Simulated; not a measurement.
# NaBe4: what a guessed cell relaxes into, part 3 of 3

Where does this trial cell of NaBe4 go when cell and atoms are let free?

DFT PBE, scalar-relativistic, plane waves, PAW.

## Step 4: Relaxation on the finer mesh

The end of the coarse run is made exact in the group found at a tolerance of 0.06 Å and reduced to its primitive cell.

Input file input.yaml:

```yaml
crystal:
  lattice:
    - [5.2889861698, 0.0, 0.0]
    - [0.0, 5.2889861698, 0.0]
    - [0.0, 0.0, 4.1879116107]
  atoms:
    - { symbol: Na, position: [0.0, 0.0, 0.25] }
    - { symbol: Na, position: [0.0, 0.0, 0.75] }
    - { symbol: Be, position: [0.2034409311, 0.4766410363, 0.0] }
    - { symbol: Be, position: [0.5233589637, 0.2034409311, 0.0] }
    - { symbol: Be, position: [0.7965590689, 0.5233589637, 0.0] }
    - { symbol: Be, position: [0.4766410363, 0.7965590689, 0.0] }
    - { symbol: Be, position: [0.7965590689, 0.4766410363, 0.5] }
    - { symbol: Be, position: [0.4766410363, 0.2034409311, 0.5] }
    - { symbol: Be, position: [0.2034409311, 0.5233589637, 0.5] }
    - { symbol: Be, position: [0.5233589637, 0.7965590689, 0.5] }
basis:
  ecutwfc: 420
kpoints:
  mp_grid: { grid: [8, 8, 10] }
hamiltonian:
  xc: pbe
scf:
  occupations: { method: gaussian, width: 0.1 }
output:
  forces: true
  stress: true
  eigenvalues: true
relax:
  adjacent_minimum: "off"
  f_tol: 0.01
  max_steps: 80
  cell: { stress_tol: 0.05 }
```

On the command line:

```bash
> dft run input.yaml --threads 1 --pin off --max-ram 2560MiB --backend cpu --events-out ev --progress --plain --runs-dir out
```

What it wrote:

```text
Warning: RAYON_NUM_THREADS=1 ignored (pool sized by the plan → 1); use --threads N
Engine: dft, aarch64-unknown-linux-gnu
Pseudopotentials: kind: paw
Pseudopotential: Na, paw, valence charge 9, recommended cutoff 420 eV (normal), Na.paw
Pseudopotential: Be, paw, valence charge 2, recommended cutoff 420 eV (normal), Be.paw
Functional definition: PBE
  parameter kappa = 0.804
  parameter beta = 0.06672455060314922
  exchange = pbe_x(kappa = kappa, mu = beta*pi^2/3)
  correlation = pbe_c(beta = beta)
Crystal: 10 atoms, lattice volume = 117.150 Å³
Basis set: ecut = 420 eV, 2269 PW (Γ), exchange–correlation on 72×72×60 points (8 copies of the dense FFT grid, shifted against one another)
Bands: 27, of which v1, the nominal top of the filled ones, is band 17 counted from 1 (16 counted from 0)
Symmetry: 16 space group operations
Space group: P4/mcc (ITA 124), of the structure as read, at distance tolerance 4.9e-5 Å
k-points: 90 of 640
Non-local potential: Na, projectors of the file, l = 0: 3, l = 1: 2, l = 2: 1
Non-local potential: Be, projectors of the file, l = 0: 2, l = 1: 2, l = 2: 1
PAW form: soft (Blöchl's): semilocal exchange-correlation on the pseudo side does not see the compensation charge
PAW one-centre angular grid: Na, 110 points (default); XC on 64 Gauss nodes
PAW one-centre angular grid: Be, 110 points (default); XC on 64 Gauss nodes
Initial density: superposition of atomic densities (neutral atoms: chi_scale 0, normalization atom), corrected by the library's trained network
Initial wavefunctions: pseudopotential atomic-orbital guess
Functional: x = pbe(κ = 0.804, μ = 0.2195149727645171), c = pbe(β = 0.06672455060314922)
SCF iter   1: F=—  HF=-3707.800330 eV  |F-HF|=—  |Δ(HF+E_count)|=         —  Δρ=5.56e-3  dr2=6.95e-2  ethr=1.77e-3  ⟨swp⟩=6.9  Hψ=12952  notcnv=0  defer=36
preconditioner: auto → Kerker (q_TF=auto, 2.220 Å⁻¹)  [metal: Δε(μ)=0.021 eV  Ē_g=6.838 eV  σ=0.100 eV  W_gap=0.12  n_scr=18 (ndim 8)  ℏωp=14.6 eV  f_vac=0.000  D(μ)=2.21/eV (n_scr^D=10)]
SCF iter   2: F=—  HF=-3707.787556 eV  |F-HF|=—  |Δ(HF+E_count)|=   1.28e-2  Δρ=3.40e-3  dr2=2.97e-2  ethr=2.04e-4  ⟨swp⟩=1.0  Hψ=3150  notcnv=0  defer=50
SCF iter   3: F=—  HF=-3707.779433 eV  |F-HF|=—  |Δ(HF+E_count)|=   8.12e-3  Δρ=5.77e-4  dr2=1.04e-3  ethr=8.75e-5  ⟨swp⟩=2.0  Hψ=2878  notcnv=0  defer=50
SCF iter   4: F=—  HF=-3707.779131 eV  |F-HF|=—  |Δ(HF+E_count)|=   3.03e-4  Δρ=2.93e-4  dr2=2.36e-4  ethr=3.05e-6  ⟨swp⟩=2.8  Hψ=3578  notcnv=0  defer=50
SCF iter   5: F=—  HF=-3707.779059 eV  |F-HF|=—  |Δ(HF+E_count)|=   7.18e-5  Δρ=5.53e-5  dr2=3.49e-6  ethr=6.93e-7  ⟨swp⟩=2.2  Hψ=2754  notcnv=0  defer=50
SCF iter   6: F=—  HF=-3707.778227 eV  |F-HF|=—  |Δ(HF+E_count)|=   8.31e-4  Δρ=1.60e-5  dr2=1.67e-7  ethr=1.03e-8  ⟨swp⟩=2.0  Hψ=3677  notcnv=0  defer=64
SCF iter   7: F=-3707.778227 eV  HF=-3707.778227 eV  |F-HF|=1.12e-10  |Δ(HF+E_count)|=  1.65e-10  Δρ=1.64e-6  dr2=2.85e-9  ethr=2.94e-10  ⟨swp⟩=8.4  Hψ=10165  notcnv=0
SCF 1 converged in 7 iterations: F = -3707.778227 eV  dr2 = 2.85e-9
relax step   1: F+E_penalty+E_count = -3707.77822745 eV  Δ(F+E_penalty+E_count) = +0.000e0 eV  max|allowed force component| = 5.920e-2 eV/Å  Δτ_max = 0.0000 Å  P = -0.006 GPa  Ω = 117.150 Å³  (7 SCF iters, dr2 threshold 1.00e-7 eV, accepted)
Crystal: 10 atoms, lattice volume = 117.210 Å³
Initial density: handed on by an earlier stage of this run
Initial wavefunctions: those handed on with the density
iter 1 solved again at ethr=2.04e-6 eV; its pass at ethr=3.10e-3 eV (dr2=6.94e-4 eV) is discarded
SCF iter   1: F=—  HF=-3707.780488 eV  |F-HF|=—  |Δ(HF+E_count)|=         —  Δρ=4.55e-4  dr2=7.29e-4  ethr=2.04e-6  ⟨swp⟩=2.0  Hψ=10718  notcnv=0
preconditioner: auto → Kerker (q_TF=auto, 2.220 Å⁻¹)  [metal: Δε(μ)=0.010 eV  Ē_g=6.835 eV  σ=0.100 eV  W_gap=0.06  n_scr=18 (ndim 8)  ℏωp=14.6 eV  f_vac=0.000  D(μ)=2.23/eV (n_scr^D=10)]
SCF iter   2: F=—  HF=-3707.780349 eV  |F-HF|=—  |Δ(HF+E_count)|=   1.39e-4  Δρ=2.82e-4  dr2=2.93e-4  ethr=2.04e-6  ⟨swp⟩=1.0  Hψ=2430  notcnv=0
SCF iter   3: F=—  HF=-3707.780254 eV  |F-HF|=—  |Δ(HF+E_count)|=   9.54e-5  Δρ=2.09e-5  dr2=5.25e-7  ethr=8.60e-7  ⟨swp⟩=2.0  Hψ=2997  notcnv=0
SCF iter   4: F=—  HF=-3707.779380 eV  |F-HF|=—  |Δ(HF+E_count)|=   8.74e-4  Δρ=8.85e-6  dr2=6.93e-8  ethr=6.44e-10  ⟨swp⟩=6.1  Hψ=10700  notcnv=0
SCF iter   5: F=-3707.779380 eV  HF=-3707.779380 eV  |F-HF|=1.23e-8  |Δ(HF+E_count)|=   3.53e-8  Δρ=3.38e-6  dr2=8.81e-9  ethr=2.04e-10  ⟨swp⟩=1.9  Hψ=6750  notcnv=0
SCF 2 converged in 5 iterations: F = -3707.779380 eV  dr2 = 8.81e-9
relax step   2: F+E_penalty+E_count = -3707.77938011 eV  Δ(F+E_penalty+E_count) = -1.153e-3 eV  max|allowed force component| = 1.059e-2 eV/Å  Δτ_max = 0.0041 Å  P = -0.023 GPa  Ω = 117.210 Å³  energy of the carried Pulay correction = -8.646e-6 eV  (5 SCF iters, dr2 threshold 2.19e-7 eV, accepted)
Crystal: 10 atoms, lattice volume = 117.170 Å³
iter 1 solved again at ethr=1.05e-7 eV; its pass at ethr=3.10e-3 eV (dr2=3.57e-5 eV) is discarded
SCF iter   1: F=—  HF=-3707.780320 eV  |F-HF|=—  |Δ(HF+E_count)|=         —  Δρ=1.02e-4  dr2=3.73e-5  ethr=1.05e-7  ⟨swp⟩=2.0  Hψ=10497  notcnv=0
preconditioner: auto → Kerker (q_TF=auto, 2.220 Å⁻¹)  [metal: Δε(μ)=0.011 eV  Ē_g=6.836 eV  σ=0.100 eV  W_gap=0.06  n_scr=18 (ndim 8)  ℏωp=14.6 eV  f_vac=0.000  D(μ)=2.23/eV (n_scr^D=10)]
SCF iter   2: F=—  HF=-3707.779438 eV  |F-HF|=—  |Δ(HF+E_count)|=   8.82e-4  Δρ=6.25e-5  dr2=1.50e-5  ethr=1.05e-7  ⟨swp⟩=2.0  Hψ=2535  notcnv=0
SCF iter   3: F=—  HF=-3707.779429 eV  |F-HF|=—  |Δ(HF+E_count)|=   9.19e-6  Δρ=8.06e-6  dr2=1.03e-7  ethr=4.41e-8  ⟨swp⟩=2.0  Hψ=2985  notcnv=0
SCF iter   4: F=—  HF=-3707.779431 eV  |F-HF|=—  |Δ(HF+E_count)|=   2.32e-6  Δρ=3.78e-6  dr2=3.21e-8  ethr=2.06e-11  ⟨swp⟩=4.2  Hψ=7641  notcnv=0
SCF iter   5: F=-3707.779431 eV  HF=-3707.779431 eV  |F-HF|=4.01e-10  |Δ(HF+E_count)|=   6.88e-9  Δρ=1.14e-6  dr2=2.13e-9  ethr=2.06e-11  ⟨swp⟩=2.4  Hψ=8063  notcnv=0
SCF 3 converged in 5 iterations: F = -3707.779431 eV  dr2 = 2.13e-9
relax step   3: F+E_penalty+E_count = -3707.77943124 eV  Δ(F+E_penalty+E_count) = -5.113e-5 eV  max|allowed force component| = 1.729e-3 eV/Å  Δτ_max = 0.0010 Å  P = -0.002 GPa  Ω = 117.170 Å³  energy of the carried Pulay correction = -2.809e-6 eV  (5 SCF iters, dr2 threshold 7.01e-9 eV, accepted)
Initial wavefunctions: pseudopotential atomic-orbital guess (no wavefunctions were taken with the density)
iter 1 solved again at ethr=8.57e-8 eV; its pass at ethr=3.10e-3 eV (dr2=2.91e-5 eV) is discarded
SCF iter   1: F=—  HF=-3707.780314 eV  |F-HF|=—  |Δ(HF+E_count)|=         —  Δρ=4.36e-6  dr2=1.14e-8  ethr=8.57e-8  ⟨swp⟩=3.1  Hψ=18593  notcnv=0
SCF iter   2: F=—  HF=-3707.779434 eV  |F-HF|=—  |Δ(HF+E_count)|=   8.80e-4  Δρ=3.01e-6  dr2=3.09e-9  ethr=3.36e-11  ⟨swp⟩=3.0  Hψ=5213  notcnv=0
SCF iter   3: F=—  HF=-3707.779434 eV  |F-HF|=—  |Δ(HF+E_count)|=   4.63e-9  Δρ=2.04e-6  dr2=1.61e-9  ethr=9.10e-12  ⟨swp⟩=2.8  Hψ=3147  notcnv=0
SCF iter   4: F=—  HF=-3707.779434 eV  |F-HF|=—  |Δ(HF+E_count)|=   5.36e-9  Δρ=2.39e-7  dr2=1.42e-10  ethr=4.73e-12  ⟨swp⟩=2.0  Hψ=3764  notcnv=0
SCF iter   5: F=—  HF=-3707.779434 eV  |F-HF|=—  |Δ(HF+E_count)|=  5.50e-10  Δρ=5.82e-7  dr2=1.07e-10  ethr=1.00e-12  ⟨swp⟩=4.1  Hψ=7003  notcnv=0
SCF iter   6: F=-3707.779434 eV  HF=-3707.779434 eV  |F-HF|=1.47e-10  |Δ(HF+E_count)|=  3.52e-10  Δρ=3.32e-7  dr2=3.74e-11  ethr=1.00e-12  ⟨swp⟩=3.0  Hψ=5858  notcnv=0
SCF 4 converged in 6 iterations: F = -3707.779434 eV  dr2 = 3.74e-11
relax step   4: F+E_penalty+E_count = -3707.77943420 eV  Δ(F+E_penalty+E_count) = -2.966e-6 eV  max|allowed force component| = 1.730e-3 eV/Å  Δτ_max = 0.0000 Å  P = -0.002 GPa  Ω = 117.170 Å³  stress off target by 2.42e-2 GPa  SCF on the basis re-selected at this cell (its energy is not comparable with the rows above)  (6 SCF iters)
basis re-selected at this cell: Δ(F+E_penalty+E_count) = -2.966e-6 eV, ΔP = +0.000 GPa vs the last step (what re-selecting the basis moved, of the pressure what is left beyond the Pulay correction that the steps carried, after the strain that the cell walked since its last selection, with what the two solves' SCF thresholds leave and, on support functions, any second-order correction that the steps lacked; it is no measure of the basis error at this ecutwfc). This SCF's stress stands 2.42e-2 GPa from its target on what of the cell is left free (relax.cell.stress_tol is 5.00e-2 GPa) and its largest allowed force component is 1.73e-3 eV/Å (relax.f_tol is 1.00e-2 eV/Å): within both
SCF converged after 6 iterations
Free energy (F): -3707.779434 eV
Harris-Foulkes:  -3707.779434 eV  (|F-HF|=1.47e-10)
Internal energy: -3707.768304 eV  (E = F + TS)
E sigma→0 (E₀):  -3707.773869 eV
Entropy (-TS):   -0.011130 eV (-1.113 meV/atom)
Fermi energy:    5.630456 eV
--- Per-component energies (eV) ---
  E_band       = -396.272295
  E_kinetic    = 391.156465
  E_local      = -3066.910135  (includes V_loc(G=0)·N_el)
  E_nonlocal   = 269.130752
  E_hartree    = 1178.577132
  E_xc         = -228.437374
  E_vxc        = -256.586603  (∫ρ·V_xc dr)
  E_paw        = -1002.451604  (= ΣΔE_a)
  E_vpaw       = -90.217213  (= ΣTr[D̂ρ^β])
  E_aug_tail   = -0.000053  (compensation charges beyond the density's cutoff)
  E_ewald      = -1248.833488
  E_smearing   = -0.011130  (= −TS)
  E_closure    = 0.000000  (closes the sum)
  Σ components = -3707.779434   (vs F -3707.779434, Δ=0.00e0)
--- Forces (eV/Å), atoms counted from 1 ---
  atom   1  Na     0.00000000    -0.00000000     0.00000000
  atom   2  Na    -0.00000000     0.00000000    -0.00000000
  atom   3  Be     0.00003475    -0.00172986    -0.00000000
  atom   4  Be     0.00172986     0.00003475    -0.00000000
  atom   5  Be    -0.00003475     0.00172986     0.00000000
  atom   6  Be    -0.00172986    -0.00003475     0.00000000
  atom   7  Be    -0.00003475    -0.00172986     0.00000000
  atom   8  Be    -0.00172986     0.00003475     0.00000000
  atom   9  Be     0.00003475     0.00172986    -0.00000000
  atom  10  Be     0.00172986    -0.00003475    -0.00000000
  max |Σ_I F_I| component: 1.53e-17 eV/Å
--- Stress (GPa, compression-positive) ---
        0.009176       0.000000       0.000000
        0.000000       0.009176      -0.000000
        0.000000      -0.000000      -0.024199
  P = ⅓ Tr σ = -0.0019 GPa (-0.019 kbar)
--- Band table (eV; the first three rows and the last of 90) ---
  k-point 0: bands = ["-48.3452", "-47.9333", "-21.2920", "-20.0935", "-20.0935", "-19.7668", "-19.7668", "-19.3587", "-2.9660", "0.8779", "1.4949", "1.4949", "1.6483", "2.2907", "4.5964", "5.7100", "5.9882", "6.7069", "6.7069", "7.6888", "7.6888", "7.8485", "8.8295", "8.8561", "8.8759", "8.8759", "10.7527"]
  k-point 1: bands = ["-48.3355", "-47.9437", "-21.2471", "-20.0857", "-20.0857", "-19.7749", "-19.7749", "-19.4088", "-2.8982", "0.9435", "1.5622", "1.5622", "1.7303", "1.8944", "4.6453", "5.6417", "6.2140", "6.2661", "6.2661", "7.4347", "7.8449", "7.8449", "8.9324", "9.1165", "9.1165", "9.2777", "10.3302"]
  k-point 2: bands = ["-48.3071", "-47.9739", "-21.1161", "-20.0628", "-20.0628", "-19.7985", "-19.7985", "-19.5533", "-2.6957", "1.0812", "1.1393", "1.7633", "1.7633", "1.9759", "4.5620", "5.1947", "5.4591", "5.4591", "6.4841", "7.3899", "8.0708", "8.0708", "9.1558", "9.4190", "9.4954", "9.4954", "10.2534"]
  k-point 89: bands = ["-48.1429", "-48.1429", "-20.3523", "-20.3523", "-19.9321", "-19.9321", "-19.9321", "-19.9321", "0.0893", "0.0893", "0.7561", "0.7561", "0.7561", "0.7561", "3.1239", "3.1239", "7.3366", "7.3366", "7.3366", "7.3366", "10.0488", "10.0488", "10.1468", "10.1468", "10.9167", "10.9167", "11.6907"]
--- Relaxed structure (3 steps of the walk, 3 accepted, 1 SCFs on fresh bases) ---
  F+E_penalty+E_count = -3707.77943420 eV   max|allowed force component| = 1.730e-3 eV/Å   (the final SCF, on the basis selected at the relaxed cell)
  cell:  # Å, volume = 117.1696 Å³
    - [5.290223559919948, 1.3791706605318011e-33, 1.24906022085899e-33]
    - [1.3791706605318011e-33, 5.290223559919948, -1.0408835173824917e-34]
    - [9.890276951880695e-34, -8.241897459900579e-35, 4.186652677293545]
  atoms:
    - { symbol: Na, position: [-1.434947069957171e-20, 2.254916824218413e-20, 0.25] }
    - { symbol: Na, position: [-1.434947069957171e-20, 2.2549168242184132e-20, 0.7500000000000001] }
    - { symbol: Be, position: [0.2043875076004902, 0.47666959126082714, -4.383215666620186e-36] }
    - { symbol: Be, position: [0.5233304087391728, 0.2043875076004902, 4.914950026177396e-35] }
    - { symbol: Be, position: [0.7956124923995097, 0.5233304087391728, 2.0407102447871124e-35] }
    - { symbol: Be, position: [0.47666959126082714, 0.7956124923995097, 4.340102069899341e-35] }
    - { symbol: Be, position: [0.7956124923995097, 0.47666959126082714, 0.5] }
    - { symbol: Be, position: [0.47666959126082714, 0.2043875076004902, 0.5] }
    - { symbol: Be, position: [0.2043875076004902, 0.5233304087391728, 0.5] }
    - { symbol: Be, position: [0.5233304087391728, 0.7956124923995097, 0.5] }
```

It took 53 s on 1 thread of Arm Neoverse V2, shared host; peak memory 0.5 GiB.

The steps of the relaxation:

```csv
step,E - E(step 1) (eV/cell),largest force component (eV/Å),pressure (GPa),volume (Å³)
1,0.0000,0.0592,-0.01,117.15
2,-0.0012,0.0106,-0.02,117.21
3,-0.0012,0.0017,0.00,117.17
4,-0.0012,0.0017,0.00,117.17
```

Step 1 is the start. Step 4 repeats the geometry before it on a plane-wave basis chosen anew for that cell, so its energy need not be comparable with the rows above.

|  | before | after | change |
| --- | --- | --- | --- |
| a (Å) | 5.289 | 5.290 | 0.0 % |
| b (Å) | 5.289 | 5.290 | 0.0 % |
| c (Å) | 4.188 | 4.187 | 0.0 % |
| volume (Å³/atom) | 11.72 | 11.72 | 0.0 % |
| shortest distance (Å) | 2.094 | 2.093 | 0.0 % |
| space group (0.01 Å) | P4/mcc | P4/mcc | same |

Forces and stress were held to the start's 16 operations: a distortion of lower symmetry was not tested.

## Step 5: Variant: ecutwfc 22.0 Ry, f_tol 0.001, max_displacement 0.3

input.yaml, as its differences from that of step 4:

```diff
@@ -17,3 +17,3 @@
 basis:
-  ecutwfc: 420
+  ecutwfc: "22.0 Ry"
 kpoints:
@@ -26,8 +26,9 @@
   forces: true
+  eigenvalues: true
   stress: true
-  eigenvalues: true
 relax:
   adjacent_minimum: "off"
-  f_tol: 0.01
+  f_tol: 0.001
   max_steps: 80
   cell: { stress_tol: 0.05 }
+  max_displacement: 0.3
```

On the command line:

```bash
> dft run input.yaml --threads 1 --pin off --max-ram 2560MiB --backend cpu --events-out ev --progress --plain --runs-dir out
```

What it wrote (excerpt; [...] marks lines left out):

```text
Warning: basis.ecutwfc = 299.325248705868 eV is below the records' recommended 420 eV, and the density's cutoff is lower with it unless basis.ecutrho_ratio is high enough to keep the records' density cutoff: compare with a run at a higher cutoff
Warning: RAYON_NUM_THREADS=1 ignored (pool sized by the plan → 1); use --threads N
[...]
[... 4 set-up lines as earlier in the session ...]
[...]
    - { symbol: Be, position: [0.20443254143204095, 0.4755339023962915, -1.3472998975267053e-35] }
    - { symbol: Be, position: [0.5244660976037085, 0.20443254143204095, 1.219755507227504e-34] }
    - { symbol: Be, position: [0.7955674585679591, 0.5244660976037085, -1.6167598770320498e-36] }
    - { symbol: Be, position: [0.4755339023962915, 0.7955674585679591, -2.892203780023981e-35] }
    - { symbol: Be, position: [0.7955674585679591, 0.4755339023962915, 0.5] }
    - { symbol: Be, position: [0.4755339023962915, 0.20443254143204095, 0.5] }
    - { symbol: Be, position: [0.20443254143204095, 0.5244660976037085, 0.5] }
    - { symbol: Be, position: [0.5244660976037085, 0.7955674585679591, 0.5] }
```

Wall time 47 s (1 thread of Arm Neoverse V2, shared host); peak memory 0.4 GiB.

| run | ending | energy change | pressure (GPa) | gap (eV) | force (eV/Å) | cycles | time |
| --- | --- | --- | --- | --- | --- | --- | --- |
| step 4 | converged | 0 | 0.0 | 0.00 | 0.00 | - | 53 s |
| variant | converged | +13.9 meV/atom | 0.0 | 0.00 | 0.00 | - | 47 s |

Changing the cutoff, convergence setting and walk settings moves the energy by +13.9 meV/atom. The log warns that the cutoff is under what these potentials recommend, so the shift holds truncation error.

## Step 6: What came out

The summary covers parts 1 to 3. Changes of volume or cell count from the first structure of part 1.

| quantity | value |
| --- | --- |
| symmetry at the end (tolerance 0.05 Å) | space group P4/mcc (No. 124) |
| conventional cell | a = 5.290 Å, b = 5.290 Å, c = 4.187 Å, α = 90.00°, β = 90.00°, γ = 90.00° |
| volume | 11.72 Å³/atom |
| energy over the elements | +0.72 eV/atom |
| gap on the mesh | none (metal) |

**Reading.** The symmetry goes from space group P4cc (No. 103) to space group P4/mcc (No. 124), and the volume per atom grows by 27.1 % from the first guess. The formation energy is positive, so the separate elements lie lower. No finished test with a distortion of lower symmetry is shown, so the end may be a saddle point.
